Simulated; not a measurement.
**Cu3GeS3Br (element-swapped structure): how the settings move a single-point run**

Question: which choices in the input matter for Cu3GeS3Br (element-swapped structure)?

Method: reference: DFT PBE, plane waves, PAW, scalar-relativistic, no spin polarisation.

## (1) The system as given

The structure is trigonal, space group R3m (No. 160). The conventional cell has a = 7.122 Å, b = 7.122 Å, c = 10.064 Å, α = 90.00°, β = 90.00°, γ = 120.00°. Ge (site symmetry 3m) is surrounded by 3 S at 2.32 Å. Around Br (site symmetry 3m) lie 3 Cu at 2.34 Å. Cu (site symmetry m) has 3 S at 2.24 to 2.28 Å and 1 Br at 2.34 Å as nearest neighbours. S (site symmetry m) has 3 Cu at 2.24 to 2.28 Å and 1 Ge at 2.32 Å as nearest neighbours.

Coordinates:

```xyz
8
Lattice="3.5608 2.0558 3.3547 -3.5608 2.0558 3.3547 0.0000 -4.1116 3.3547" Properties=species:S:1:pos:R:3 pbc="T T T"
Ge    0.0000    0.0000    2.5161
Br    0.0000    0.0000    5.7275
Cu    2.0272   -1.1704    5.8235
Cu    0.0000    2.3408    5.8235
Cu   -2.0272   -1.1704    5.8235
S     1.8135   -1.0470    8.0879
S     0.0000    2.0941    8.0879
S    -1.8135   -1.0470    8.0879
```

## (2) The reference run

Input file input.yaml:

```yaml
crystal:
  lattice:
    - [3.560792, 2.055824, 3.354737]
    - [-3.560792, 2.055824, 3.354737]
    - [0.0, -4.111648, 3.354737]
  atoms:
    - { symbol: Ge, position: [0.25, 0.25, 0.25] }
    - { symbol: Br, position: [0.5691, 0.5691, 0.5691] }
    - { symbol: Cu, position: [0.7684, 0.1991, 0.7684] }
    - { symbol: Cu, position: [0.7684, 0.7684, 0.1991] }
    - { symbol: Cu, position: [0.1991, 0.7684, 0.7684] }
    - { symbol: S, position: [0.9734, 0.4641, 0.9734] }
    - { symbol: S, position: [0.9734, 0.9734, 0.4641] }
    - { symbol: S, position: [0.4641, 0.9734, 0.9734] }
  symmetry: { tolerance: 0.0003 }
kpoints:
  mp_grid: { grid: [4, 4, 4], shift: [0, 0, 0] }
magnetization:
  spin_polarized: false
scf:
  occupations: { method: fermi_dirac, width: 0.1292 }
hamiltonian:
  pseudopotentials: { kind: paw }
  xc: pbe
basis:
  ecutwfc: 420
output:
  forces: true
  stress: true
  eigenvalues: true
  write_density: true
  write_potential: true
  elf: true
  volumetric_format: npy
```

The run is started by

```bash
> dft run input.yaml --threads 1 --pin off --max-ram 2560MiB --backend cpu --events-out ev --progress --plain --runs-dir out
```

The log of the run, cut to the lines that bear on the results:

```text
Warning: RAYON_NUM_THREADS=1 ignored (pool sized by the plan → 1); use --threads N
band count auto-derived: 59 (N_el = 96.0; filled up to band 48; 58 by the electrons, moments and atoms)
[...]
Pseudopotentials: kind: paw
Pseudopotential: Ge, paw, valence charge 14, recommended cutoff 420 eV (normal), Ge.paw
Pseudopotential: Br, paw, valence charge 7, recommended cutoff 420 eV (normal), Br.paw
Pseudopotential: Cu, paw, valence charge 19, recommended cutoff 420 eV (normal), Cu.paw
Pseudopotential: S, paw, valence charge 6, recommended cutoff 420 eV (normal), S.paw
Functional definition: PBE
[...]
Crystal: 8 atoms, lattice volume = 147.347 Å³
Basis set: ecut = 420 eV, 2855 PW (Γ), exchange–correlation on 72×72×72 points (8 copies of the dense FFT grid, shifted against one another)
Bands: 59, of which v1, the nominal top of the filled ones, is band 48 counted from 1 (47 counted from 0)
Symmetry: 6 space group operations
Space group: R3m (ITA 160), of the structure as read, at distance tolerance 1.6e-3 Å
k-points: 13 of 64 (time reversal used)
[...]
SCF iter   1: F=—  HF=-29661.180130 eV  |F-HF|=—  |Δ(HF+E_count)|=         —  Δρ=2.41e-3  dr2=8.69e-3  ethr=1.77e-3  ⟨swp⟩=6.2  Hψ=2971  notcnv=0  defer=15
[...]
SCF iter  10: F=-29661.178869 eV  HF=-29661.178869 eV  |F-HF|=2.33e-9  |Δ(HF+E_count)|=   3.34e-8  Δρ=1.62e-6  dr2=5.55e-9  ethr=1.04e-10  ⟨swp⟩=8.1  Hψ=4683  notcnv=0
[...]
SCF converged after 10 iterations
Free energy (F): -29661.178869 eV
[...]
E sigma→0 (E₀):  -29661.025421 eV
Entropy (-TS):   -0.306895 eV (-38.362 meV/atom)
Fermi energy:    8.572594 eV
[...]
--- Forces (eV/Å), atoms counted from 1 ---
  atom   1  Ge     0.00000000    -0.00000000    -0.03983528
  atom   2  Br    -0.00000000    -0.00000000    -0.94608371
  atom   3  Cu     0.39434547    -0.22767546    -0.00821139
  atom   4  Cu     0.00000000     0.45535092    -0.00821139
  atom   5  Cu    -0.39434547    -0.22767546    -0.00821139
  atom   6  S      0.29564339    -0.17068979     0.33684367
  atom   7  S      0.00000000     0.34137958     0.33684367
  atom   8  S     -0.29564339    -0.17068979     0.33684367
[...]
--- Stress (GPa, compression-positive) ---
        9.411641      -0.000000       0.000000
       -0.000000       9.411641       0.000000
        0.000000       0.000000       3.691107
  P = ⅓ Tr σ = 7.5048 GPa (75.048 kbar)
--- Band table (eV; the first three rows and the last of 13) ---
[...]
```

Wall time 19 s (1 thread of Arm Neoverse V1, shared host); peak memory 0.41 GiB.

## (3) Changing settings: occupations.method tetrahedron_uncorrected, width left out

Changes to input.yaml since step 2:

```diff
@@ -20,3 +20,3 @@
 scf:
-  occupations: { method: fermi_dirac, width: 0.1292 }
+  occupations: { method: tetrahedron_uncorrected }
 hamiltonian:
@@ -30,5 +30 @@
   eigenvalues: true
-  write_density: true
-  write_potential: true
-  elf: true
-  volumetric_format: npy
```

The run is started by

```bash
> dft run input.yaml --threads 1 --pin off --max-ram 2560MiB --backend cpu --events-out ev --progress --plain --runs-dir out
```

The log of the run, cut to the lines that bear on the results:

```text
Warning: RAYON_NUM_THREADS=1 ignored (pool sized by the plan → 1); use --threads N
band count auto-derived: 59 (N_el = 96.0; filled up to band 48; 58 by the electrons, moments and atoms)
[...]
[... 6 set-up lines as earlier in the session ...]
[...]
Crystal: 8 atoms, lattice volume = 147.347 Å³
Basis set: ecut = 420 eV, 2855 PW (Γ), exchange–correlation on 72×72×72 points (8 copies of the dense FFT grid, shifted against one another)
Bands: 59, of which v1, the nominal top of the filled ones, is band 48 counted from 1 (47 counted from 0)
[...]
SCF converged after 10 iterations
Free energy (F): -29660.963943 eV
[...]
E sigma→0 (E₀):  -29660.963943 eV
Entropy (-TS):   -0.014840 eV (-1.855 meV/atom)
Fermi energy:    8.591923 eV
[...]
--- Forces (eV/Å), atoms counted from 1 ---
  atom   1  Ge    -0.00000000    -0.00000000    -0.16827094
  atom   2  Br    -0.00000000    -0.00000000    -0.98689821
  atom   3  Cu     0.40389529    -0.23318905     0.00077786
  atom   4  Cu     0.00000000     0.46637810     0.00077786
  atom   5  Cu    -0.40389529    -0.23318905     0.00077786
  atom   6  S      0.30876358    -0.17826474     0.38426837
  atom   7  S      0.00000000     0.35652948     0.38426837
  atom   8  S     -0.30876358    -0.17826474     0.38426837
[...]
--- Stress (GPa, compression-positive) ---
        9.487414      -0.000000       0.000000
       -0.000000       9.487414       0.000000
        0.000000      -0.000000       2.859921
  P = ⅓ Tr σ = 7.2782 GPa (72.782 kbar)
--- Band table (eV; the first three rows and the last of 13) ---
[...]
```

It took 13 s on 1 thread of Arm Neoverse V1, shared host; peak memory 0.4 GiB.

Changing the smearing moves the energy by +7.7 meV/atom (σ→0 values), and the largest force goes from 0.95 to 0.99 eV/Å.

## (4) Changing settings: symmetry.detect false, tolerance left out

Changes to input.yaml since step 2:

```diff
@@ -14,3 +14,3 @@
     - { symbol: S, position: [0.4641, 0.9734, 0.9734] }
-  symmetry: { tolerance: 0.0003 }
+  symmetry: { detect: false }
 kpoints:
@@ -30,5 +30 @@
   eigenvalues: true
-  write_density: true
-  write_potential: true
-  elf: true
-  volumetric_format: npy
```

The run is started by

```bash
> dft run input.yaml --threads 1 --pin off --max-ram 2560MiB --backend cpu --events-out ev --progress --plain --runs-dir out
```

The log of the run, cut to the lines that bear on the results:

```text
Warning: RAYON_NUM_THREADS=1 ignored (pool sized by the plan → 1); use --threads N
band count auto-derived: 59 (N_el = 96.0; filled up to band 48; 58 by the electrons, moments and atoms)
[...]
[... 6 set-up lines as earlier in the session ...]
[...]
Crystal: 8 atoms, lattice volume = 147.347 Å³
Basis set: ecut = 420 eV, 2855 PW (Γ), exchange–correlation on 72×72×72 points (8 copies of the dense FFT grid, shifted against one another)
Bands: 59, of which v1, the nominal top of the filled ones, is band 48 counted from 1 (47 counted from 0)
[...]
SCF converged after 10 iterations
Free energy (F): -29661.178869 eV
[...]
E sigma→0 (E₀):  -29661.025421 eV
Entropy (-TS):   -0.306895 eV (-38.362 meV/atom)
Fermi energy:    8.572594 eV
[...]
--- Forces (eV/Å), atoms counted from 1 ---
  atom   1  Ge    -0.00000018     0.00000113    -0.03984134
  atom   2  Br    -0.00000003    -0.00000215    -0.94608377
  atom   3  Cu     0.39434505    -0.22767475    -0.00821129
  atom   4  Cu     0.00000014     0.45535166    -0.00821129
  atom   5  Cu    -0.39434498    -0.22767462    -0.00821109
  atom   6  S      0.29564449    -0.17068997     0.33684340
  atom   7  S      0.00000003     0.34137856     0.33684527
  atom   8  S     -0.29564445    -0.17068984     0.33684326
[...]
--- Stress (GPa, compression-positive) ---
        9.411640      -0.000000      -0.000000
       -0.000000       9.411649       0.000002
       -0.000000       0.000002       3.691106
  P = ⅓ Tr σ = 7.5048 GPa (75.048 kbar)
--- Band table (eV; the first three rows and the last of 36) ---
[...]
```

Wall time 39 s (1 thread of Arm Neoverse V1, shared host); peak memory 0.51 GiB.

Energy and cycle count are those of the reference, so the change (use of symmetry) left the result and the number of cycles as they were.

## (5) Variant: mp_grid.grid [2, 2, 2], xc_grid 2

Changes to input.yaml since step 2:

```diff
@@ -16,3 +16,3 @@
 kpoints:
-  mp_grid: { grid: [4, 4, 4], shift: [0, 0, 0] }
+  mp_grid: { grid: [2, 2, 2], shift: [0, 0, 0] }
 magnetization:
@@ -26,2 +26,3 @@
   ecutwfc: 420
+  xc_grid: 2
 output:
@@ -30,5 +31 @@
   eigenvalues: true
-  write_density: true
-  write_potential: true
-  elf: true
-  volumetric_format: npy
```

The run is started by

```bash
> dft run input.yaml --threads 1 --pin off --max-ram 2560MiB --backend cpu --events-out ev --progress --plain --runs-dir out
```

The log of the run, cut to the lines that bear on the results:

```text
Warning: RAYON_NUM_THREADS=1 ignored (pool sized by the plan → 1); use --threads N
band count auto-derived: 59 (N_el = 96.0; filled up to band 48; 58 by the electrons, moments and atoms)
[...]
[... 6 set-up lines as earlier in the session ...]
[...]
Crystal: 8 atoms, lattice volume = 147.347 Å³
Basis set: ecut = 420 eV, 2855 PW (Γ), exchange–correlation on 72×72×72 points (8 copies of the dense FFT grid, shifted against one another)
Bands: 59, of which v1, the nominal top of the filled ones, is band 48 counted from 1 (47 counted from 0)
[...]
SCF converged after 10 iterations
Free energy (F): -29661.129262 eV
[...]
E sigma→0 (E₀):  -29660.981548 eV
Entropy (-TS):   -0.295427 eV (-36.928 meV/atom)
Fermi energy:    8.605960 eV
[...]
--- Forces (eV/Å), atoms counted from 1 ---
  atom   1  Ge    -0.00000000    -0.00000000     0.01119863
  atom   2  Br    -0.00000000    -0.00000000    -1.00785454
  atom   3  Cu     0.37373252    -0.21577457     0.06235129
  atom   4  Cu     0.00000000     0.43154914     0.06235129
  atom   5  Cu    -0.37373252    -0.21577457     0.06235129
  atom   6  S      0.27396238    -0.15817225     0.26986102
  atom   7  S      0.00000000     0.31634450     0.26986102
  atom   8  S     -0.27396238    -0.15817225     0.26986102
[...]
--- Stress (GPa, compression-positive) ---
        9.661025      -0.000000       0.000000
       -0.000000       9.661025       0.000000
        0.000000      -0.000000       3.777925
  P = ⅓ Tr σ = 7.7000 GPa (77.000 kbar)
--- Band table (eV) ---
[...]
```

Wall time 3.2 s (1 thread of Arm Neoverse V1, shared host); peak memory 0.39 GiB.

Changing the k-point mesh moves the energy by +6.2 meV/atom, and the largest force goes from 0.95 to 1.01 eV/Å. The energy is not variational in the mesh, so the sign tells nothing. These settings are too coarse to quote as the system's properties.

## (6) Changed: occupations.method tetrahedron_uncorrected, hubbard.sites [{species: Cu, l: d, u_eff: 1.0}], hubbard.double_counting fll, width left out

Changes to input.yaml since step 2:

```diff
@@ -20,3 +20,3 @@
 scf:
-  occupations: { method: fermi_dirac, width: 0.1292 }
+  occupations: { method: tetrahedron_uncorrected }
 hamiltonian:
@@ -24,2 +24,3 @@
   xc: pbe
+  hubbard: { sites: [{ species: Cu, l: d, u_eff: 1.0 }], double_counting: fll }
 basis:
@@ -30,5 +31 @@
   eigenvalues: true
-  write_density: true
-  write_potential: true
-  elf: true
-  volumetric_format: npy
```

The run is started by

```bash
> dft run input.yaml --threads 1 --pin off --max-ram 2560MiB --backend cpu --events-out ev --progress --plain --runs-dir out
```

The log of the run, cut to the lines that bear on the results:

```text
Warning: RAYON_NUM_THREADS=1 ignored (pool sized by the plan → 1); use --threads N
Ge: projections on atomic orbitals take those of the free atom [Ar] 3d10 4s2 4p2, of charge +0.00 (hamiltonian.pseudopotentials.projection_atoms); the dataset's partial waves leave at most 1.2e-6 of an orbital's norm unspanned inside its sphere
Br: projections on atomic orbitals take those of the free atom [Ar 3d10] 4s2 4p5, of charge +0.00 (hamiltonian.pseudopotentials.projection_atoms); the dataset's partial waves leave at most 2.8e-6 of an orbital's norm unspanned inside its sphere
Cu: projections on atomic orbitals take those of the free atom [Ne] 3s2 3p6 3d10 4s1, of charge +0.00 (hamiltonian.pseudopotentials.projection_atoms); the dataset's partial waves leave at most 2.0e-6 of an orbital's norm unspanned inside its sphere
[...]
SCF converged after 12 iterations
Free energy (F): -29660.543813 eV
[...]
E sigma→0 (E₀):  -29660.543813 eV
Entropy (-TS):   -0.014968 eV (-1.871 meV/atom)
Fermi energy:    8.501786 eV
[...]
--- Forces (eV/Å), atoms counted from 1 ---
  atom   1  Ge    -0.00000000    -0.00000000    -0.32884253
  atom   2  Br    -0.00000000    -0.00000000    -1.01453646
  atom   3  Cu     0.41058219    -0.23704974    -0.00197648
  atom   4  Cu     0.00000000     0.47409947    -0.00197648
  atom   5  Cu    -0.41058219    -0.23704974    -0.00197648
  atom   6  S      0.35649135    -0.20582038     0.44974700
  atom   7  S      0.00000000     0.41164075     0.44974700
  atom   8  S     -0.35649135    -0.20582038     0.44974700
[...]
--- Stress (GPa, compression-positive) ---
        9.668337      -0.000000       0.000000
       -0.000000       9.668337       0.000000
        0.000000      -0.000000       2.604026
  P = ⅓ Tr σ = 7.3136 GPa (73.136 kbar)
--- Band table (eV; the first three rows and the last of 13) ---
[...]
Occupation matrices written to <dir>
```

Run time: 18 s. Hardware: 1 thread of Arm Neoverse V1, shared host; peak memory 0.47 GiB.

Changing the smearing and Hubbard U moves the energy by +60.2 meV/atom (σ→0 values), and the largest force goes from 0.95 to 1.01 eV/Å. The U term adds an energy of its own, so the shift says nothing about which run is better.

## (7) All runs together

| run | ending | energy change | pressure (GPa) | gap (eV) | force (eV/Å) | cycles | time |
| --- | --- | --- | --- | --- | --- | --- | --- |
| reference | converged | 0 | 7.5 | 0.00 | 0.95 | 10 | 19 s |
| 1: occupations.method tetrahedron_uncorrected, width left out | converged | +7.7 meV/atom (σ→0) | 7.3 | 0.00 | 0.99 | 10 | 13 s |
| 2: symmetry.detect false, tolerance left out | converged | 0.0 meV/atom | 7.5 | 0.00 | 0.95 | 10 | 39 s |
| 3: mp_grid.grid [2, 2, 2], xc_grid 2 | converged | +6.2 meV/atom | 7.7 | 0.00 | 1.01 | 10 | 3.2 s |
| 4: occupations.method tetrahedron_uncorrected, hubbard.sites [{species: Cu, l: d, u_eff: 1.0}], hubbard.double_counting fll, width left out | converged | +60.2 meV/atom (σ→0) (U changed: no physical gain or loss) | 7.3 | 0.00 | 1.01 | 12 | 18 s |

Times don't compare one to one where runs were asked for different outputs or read a saved state (see the inputs); cycles may leave out searches for a lower state.

Residual by cycle in the longest SCF loop of each run; runs are numbered as in the table. The quantity is the density residual dr2, in eV.

| cycle | reference | run 1 | run 2 | run 3 | run 4 |
| --- | --- | --- | --- | --- | --- |
| 1 | 0.00869 | 0.0207 | 0.00869 | 0.0141 | 4.63 |
| 2 | 0.00224 | 0.0158 | 0.00223 | 0.00377 | 1.46 |
| 3 | 6.5e-4 | 0.00393 | 6.5e-4 | 0.00166 | 0.19 |
| 4 | 4.1e-4 | 3.0e-4 | 4.1e-4 | 5.5e-4 | 0.383 |
| 5 | 1.4e-4 | 5.7e-5 | 1.4e-4 | 2.2e-4 | 0.022 |
| 6 | 2.5e-5 | 9.4e-6 | 2.5e-5 | 3.1e-5 | 0.012 |
| 7 | 1.2e-6 | 7.3e-6 | 1.2e-6 | 3.3e-6 | 8.1e-4 |
| 8 | 3.4e-7 | 2.4e-7 | 3.4e-7 | 1.3e-6 | 6.8e-4 |
| 9 | 1.4e-7 | 1.1e-7 | 1.4e-7 | 7.3e-7 | 3.4e-5 |
| 10 | 5.6e-9 | 1.2e-8 | 5.6e-9 | 1.7e-8 | 6.0e-6 |
| 11 | - | - | - | - | 1.8e-7 |
| 12 | - | - | - | - | 2.0e-8 |

**Reading.** A changed U is a change of model: its shifts are not errors of convergence. Of the variants the dearest is «symmetry.detect false, tolerance left out» (39 s), the cheapest «mp_grid.grid [2, 2, 2], xc_grid 2» (3.2 s), on a shared host.

Caveats on the reference run: the structure is made up and not relaxed.
